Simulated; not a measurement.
# LuAs: the cost of one run

Computed with an electronic-structure code (reference: DFT r2SCAN, plane waves, PAW, scalar-relativistic, no spin polarisation, unless a step's input says otherwise).

## (1) The system as given

Symmetry: Fm-3m, No. 225, cubic system. The conventional cell has a = 5.657 Å, b = 5.657 Å, c = 5.657 Å, α = 90.00°, β = 90.00°, γ = 90.00°. Around Lu (site symmetry m-3m) lie 6 As at 2.83 Å. As (site symmetry m-3m) is surrounded by 6 Lu at 2.83 Å.

As a file:

```cif
data_structure
_symmetry_space_group_name_H-M 'P 1'
_symmetry_Int_Tables_number 1
_cell_length_a 4.0003
_cell_length_b 4.0003
_cell_length_c 4.0003
_cell_angle_alpha 60.000
_cell_angle_beta 60.000
_cell_angle_gamma 60.000
_cell_volume 45.27
loop_
_atom_site_label
_atom_site_type_symbol
_atom_site_fract_x
_atom_site_fract_y
_atom_site_fract_z
_atom_site_occupancy
Lu1 Lu 0.00000 0.00000 0.00000 1
As1 As 0.50000 0.50000 0.50000 1
```

## (2) The reference run

Input file input.yaml:

```yaml
crystal:
  lattice:
    - [0.0, 2.82865, 2.82865]
    - [2.82865, 0.0, 2.82865]
    - [2.82865, 2.82865, 0.0]
  atoms:
    - { symbol: Lu, position: [0.0, 0.0, 0.0] }
    - { symbol: As, position: [0.5, 0.5, 0.5] }
  symmetry: { tolerance: 0.0003 }
kpoints:
  mp_grid: { grid: [6, 6, 6], shift: [0, 0, 0] }
magnetization:
  spin_polarized: false
scf:
  occupations: { method: fermi_dirac }
hamiltonian:
  pseudopotentials: { kind: paw }
  xc: r2scan
basis:
  ecutwfc: 500
output:
  forces: true
  stress: true
  eigenvalues: true
```

The run is started by

```
$ dft run input.yaml --threads 1 --pin off --max-ram 2560MiB --backend cpu --events-out ev --progress --plain --runs-dir out
```

What time and memory should one allow on 1 thread of Arm Neoverse V2, shared host?

About 3.1 s, with a peak of 0.42 GiB.
